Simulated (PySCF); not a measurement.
# C4H5FO3Si: runs on many settings

Aim: see how C4H5FO3Si (`O[SiH](O)c1occc1F`) answers to the choice of functional, basis, grid and SCF options, and what happens with inputs that are wrong on purpose.

Programs: PySCF 2.14.0, with density-fitted response routines of our own. Each step states its level of theory. These are calculated values for one molecule, in the gas phase or a continuum, unless marked as measured. Atoms count from 0, in the outputs and in this text.

## 1. The starting structure

14 atoms, charge 0, multiplicity 1; geometry from: GFN2-xTB.

Bonds of the start (Å): O0–Si1 1.61, Si1–O2 1.63, Si1–C3 1.89, C3–O4 1.35, O4–C5 1.34, C5–C6 1.36, C6–C7 1.41, C7–F8 1.34, C7–C3 1.37, O0–H9 0.95, Si1–H10 1.45, O2–H11 0.95, C5–H12 1.07, C6–H13 1.07.

## 2. TDDFT and polarisability: B97-D/def2-SVPD in acetone

Job settings and geometry (Å):

```
{"job": {"kind": "uv", "xc": "B97-D", "basis": "def2-SVPD", "solvent": "acetone", "nstates": 25, "ntriplets": 5, "tda": false, "scf": {"guess": "huckel"}}, "charge": 0, "multiplicity": 1}
O      2.522753     0.453159    -1.277186
Si     1.740505    -0.417584    -0.168524
O      2.286971     0.017930     1.298621
C     -0.120165    -0.107311    -0.184007
O     -0.807460     0.071902    -1.334368
C     -2.103892     0.217028    -1.038768
C     -2.316074     0.134263     0.304698
C     -1.029887    -0.080252     0.840832
F     -0.729299    -0.232879     2.142619
H      2.707275     1.380615    -1.150223
H      2.046040    -1.791222    -0.531372
H      1.824384    -0.233265     2.093840
H     -2.781058     0.374837    -1.854455
H     -3.240771     0.212307     0.836127
```

Level: TDDFT B97-D/def2-SVPD, vertical, IEF-PCM acetone (non-equilibrium linear response), core orbitals frozen in the response.

Command:

```
> OMP_NUM_THREADS=1 python probes_run.py task.json out
```

This one command runs all jobs of the session in turn.

Standard output:

```text
final grid: 128848 points
cycle   1  E = -761.8849942338  dE =  5.134e+00  |g| = 6.029e+00  |ddm| = 1.504e+01
cycle   2  E = -741.7438456859  dE =  2.014e+01  |g| = 7.468e+00  |ddm| = 9.406e+01
cycle   3  E = -756.8455953728  dE = -1.510e+01  |g| = 5.358e+00  |ddm| = 9.399e+01
cycle   4  E = -769.0630782266  dE = -1.222e+01  |g| = 1.896e+00  |ddm| = 1.318e+01
cycle   5  E = -769.4761700979  dE = -4.131e-01  |g| = 1.147e+00  |ddm| = 3.641e+00
cycle   6  E = -769.6980159761  dE = -2.218e-01  |g| = 5.742e-01  |ddm| = 2.479e+00
cycle   7  E = -769.7645161227  dE = -6.650e-02  |g| = 2.233e-01  |ddm| = 1.102e+00
cycle   8  E = -769.7759743373  dE = -1.146e-02  |g| = 4.948e-02  |ddm| = 3.728e-01
cycle   9  E = -769.7762776067  dE = -3.033e-04  |g| = 3.140e-02  |ddm| = 8.669e-02
cycle  10  E = -769.7765118293  dE = -2.342e-04  |g| = 5.372e-03  |ddm| = 4.648e-02
cycle  11  E = -769.7765180145  dE = -6.185e-06  |g| = 2.613e-03  |ddm| = 1.312e-02
cycle  12  E = -769.7765191508  dE = -1.136e-06  |g| = 1.397e-03  |ddm| = 5.277e-03
cycle  13  E = -769.7765194363  dE = -2.855e-07  |g| = 8.559e-04  |ddm| = 2.348e-03
cycle  14  E = -769.7765195713  dE = -1.350e-07  |g| = 2.658e-05  |ddm| = 1.005e-03
cycle  15  E = -769.7765195713  dE = -2.274e-13  |g| = 2.630e-05  |ddm| = 9.855e-05
converged SCF energy = -769.7765195713

Static polarisability (au): isotropic 107.246, principal 79.813 107.675 134.250

Singlet excitations
state   eV       nm        f      main configurations
  1   5.4100    229.2   0.28245   H->L 0.77, H->L+2 0.18
  2   5.4878    225.9   0.00112   H->L+1 0.98
  3   5.9218    209.4   0.03183   H->L+2 0.67, H-1->L 0.17, H->L 0.12
  4   6.1289    202.3   0.04570   H-1->L 0.35, H->L+3 0.32, H-2->L 0.23
  5   6.1347    202.1   0.01525   H-2->L 0.76, H-1->L 0.11, H->L+3 0.09
  6   6.5070    190.5   0.02452   H->L+4 0.71, H->L+3 0.14
  7   6.6565    186.3   0.00325   H-1->L+1 0.99
  8   6.8362    181.4   0.00152   H-3->L 0.98
  9   6.8612    180.7   0.00715   H->L+5 0.88
 10   6.9235    179.1   0.01569   H-1->L+2 0.62, H->L+5 0.10, H->L+4 0.08
 11   7.0405    176.1   0.00655   H->L+6 0.86
 12   7.0461    176.0   0.00378   H-2->L+1 0.88
 13   7.2573    170.8   0.00192   H-4->L 0.82, H-2->L+2 0.13
 14   7.3027    169.8   0.03929   H->L+7 0.51, H-2->L+2 0.21, H-4->L 0.10
 15   7.3156    169.5   0.01273   H->L+7 0.44, H-2->L+2 0.43
 16   7.3833    167.9   0.06675   H->L+8 0.39, H-2->L+2 0.21, H->L+3 0.08
 17   7.5405    164.4   0.02219   H->L+8 0.41, H-1->L+4 0.20, H-1->L+3 0.19
 18   7.5961    163.2   0.00194   H-5->L 0.96
 19   7.6735    161.6   0.07678   H-1->L+4 0.39, H-1->L+3 0.12, H->L+9 0.09
 20   7.7852    159.3   0.00038   H-6->L 0.63, H-2->L+3 0.18, H-3->L+1 0.14
 21   7.7940    159.1   0.01192   H->L+9 0.57, H-2->L+3 0.22
 22   7.8241    158.5   0.01008   H-2->L+3 0.45, H-6->L 0.25, H->L+9 0.23
 23   7.8442    158.1   0.04719   H-3->L+1 0.73, H-2->L+3 0.12
 24   7.9584    155.8   0.00038   H->L+11 0.93
 25   8.0064    154.9   0.00618   H-1->L+5 0.86

Triplet excitations (Tamm-Dancoff, eV): 3.8706 5.1771 5.4373 5.6917 5.9081
```

It took 61 s on 1 thread of Arm Neoverse V1, shared host; peak memory 0.9 GiB.

The orbitals next to the gap, with their largest atomic shares:

```
orbital     eV                       atoms
 HOMO−3  -8.05   O0 41 %, O2 39 %, Si1 8 %
 HOMO−2  -7.28  O2 26 %, O0 16 %, Si1 16 %
 HOMO−1  -6.92   C6 32 %, O4 22 %, C7 18 %
   HOMO  -5.77   C3 31 %, C5 23 %, C7 16 %
   LUMO  -1.24   C5 21 %, C3 17 %, O4 17 %
 LUMO+1  -0.29  O2 20 %, Si1 19 %, F8 11 %
 LUMO+2   0.00  O0 22 %, Si1 21 %, H9 11 %
```

With each of the 25 states as a Gaussian band of 0.4 eV half-width at 1/e, the curve within the window shown has maxima at 228 nm (ε 12,000), 164 nm (ε 9,500) L/(mol cm). Beyond the last state computed it falls off for lack of states. The curve at chosen wavelengths:

```
 nm  ε (L/mol/cm)
149          1142
153          3489
158          7408
162          9302
166          9252
171          7187
175          5126
179          3576
184          2677
188          2632
192          2984
197          3683
201          4233
205          4766
209          5507
214          7110
218          8882
222         10613
227         11810
231         11550
235         10267
240          7811
244          5724
248          3895
253          2193
257          1296
```

Further results of this job:

| property | computed |
| --- | --- |
| dipole moment (D) | 2.92 |
| polarisability (Å³) | 15.89 |
| HOMO–LUMO gap (eV) | 4.53 |
| −ε(HOMO) (eV) | 5.77 |

## 3. NMR shieldings: PBE0/def2-SVP

The job, as its differences from that of step 2:

```diff
@@ -1,2 +1,2 @@
-{"job": {"kind": "uv", "xc": "B97-D", "basis": "def2-SVPD", "solvent": "acetone", "nstates": 25, "ntriplets": 5, "tda": false, "scf": {"guess": "huckel"}}, "charge": 0, "multiplicity": 1}
+{"job": {"kind": "nmr", "xc": "PBE0", "basis": "def2-SVP", "pop": false, "scf": {"level_shift": 0.1}, "grid": 4}, "charge": 0, "multiplicity": 1}
 O      2.522753     0.453159    -1.277186
```

Level: GIAO PBE0/def2-SVP NMR shielding, non-relativistic, gas phase.

Standard output:

```text
final grid: 335512 points
cycle   1  E = -769.2036426647  dE =  1.758e+00  |g| = 1.046e+00  |ddm| = 4.210e+00
cycle   2  E = -769.1244205312  dE =  7.922e-02  |g| = 1.263e+00  |ddm| = 1.788e+00
cycle   3  E = -769.4083718050  dE = -2.840e-01  |g| = 1.048e-01  |ddm| = 8.816e-01
cycle   4  E = -769.4103684026  dE = -1.997e-03  |g| = 4.921e-02  |ddm| = 1.444e-01
cycle   5  E = -769.4108646201  dE = -4.962e-04  |g| = 8.518e-03  |ddm| = 4.120e-02
cycle   6  E = -769.4108752113  dE = -1.059e-05  |g| = 4.829e-03  |ddm| = 1.033e-02
cycle   7  E = -769.4108799662  dE = -4.755e-06  |g| = 1.044e-03  |ddm| = 3.831e-03
cycle   8  E = -769.4108801801  dE = -2.139e-07  |g| = 3.390e-04  |ddm| = 1.047e-03
cycle   9  E = -769.4108802059  dE = -2.583e-08  |g| = 6.424e-05  |ddm| = 3.547e-04
cycle  10  E = -769.4108802070  dE = -1.080e-09  |g| = 2.458e-05  |ddm| = 8.979e-05
cycle  11  E = -769.4108802072  dE = -1.744e-10  |g| = 8.501e-06  |ddm| = 3.092e-05
level shift removed, Fock matrix diagonalised once more
converged SCF energy = -769.4108802072

GIAO shielding tensors (ppm)
atom      isotropic    diamagn.    paramagn.     s11        s22        s33       span
  0 O      302.402     383.901     -81.499    272.967    312.644    321.596     48.629
  1 Si     457.639     883.157    -425.518    431.130    451.041    490.747     59.618
  2 O      305.524     388.259     -82.735    278.789    301.070    336.712     57.924
  3 C       58.334     265.829    -207.495     -4.095     48.332    130.763    134.858
  4 O       75.075     397.494    -322.419    -81.342      7.308    299.260    380.603
  5 C       54.706     253.727    -199.021    -14.089     52.934    125.272    139.360
  6 C       95.175     253.801    -158.626     25.470     86.049    174.006    148.536
  7 C       31.399     254.866    -223.467    -33.190     46.861     80.526    113.715
  8 F      364.428     474.287    -109.860    299.743    331.781    461.759    162.017
  9 H       29.733      31.019      -1.286     22.295     24.356     42.548     20.253
 10 H       26.690      29.933      -3.243     23.650     24.057     32.364      8.714
 11 H       29.825      33.286      -3.461     20.471     26.010     42.994     22.523
 12 H       24.726      30.530      -5.804     21.829     25.572     26.777      4.947
 13 H       25.585      31.617      -6.032     23.744     26.191     26.820      3.076
```

Run time: 40 s. Hardware: 1 thread of Arm Neoverse V1, shared host; peak memory 0.79 GiB.

Shifts follow as δ = σ(reference) − σ, with reference shieldings (ppm) from runs at the same level and on the same kind of geometry: 1H TMS 31.81, 13C TMS 196.2, 29Si TMS 403.7, 19F CFCl3 208.9, 17O H2O 344.6. The references are single molecules in the gas phase, so shifts against H2O, NH3, PH3, H3PO4 or CFCl3 are not on the usual liquid scales and can be off by tens of ppm. Atoms listed in one row are averaged.

```
  atoms                                          environment  σ (ppm)  δ (ppm)
     C7                     aromatic carbon bearing fluorine     31.4    164.8
     C5                  aromatic CH next to the ring oxygen     54.7    141.5
     C3  substituted aromatic carbon next to the ring oxygen     58.3    137.8
     C6                                          aromatic CH     95.2    101.0
    H12   hydrogen on an aromatic CH next to the ring oxygen    24.73     7.08
    H13                           hydrogen on an aromatic CH    25.58     6.22
    H10               hydrogen on a silicon bonded to C, 2 O    26.69     5.12
H9, H11                   hydrogen on an oxygen bonded to Si    29.78     2.03
     O4                                 aromatic ring oxygen     75.1    269.5
 O0, O2                               oxygen bonded to Si, H    304.0     40.7
    Si1                          silicon bonded to C, 2 O, H    457.6    -53.9
     F8                                        aryl fluorine    364.4   -155.6
```

Ring of atoms C3, O4, C5, C6, C7: NICS(0) -14.0, NICS(1) -10.3, NICS(1)zz -25.2 ppm (means of both faces).

[end of part 1 of 2]
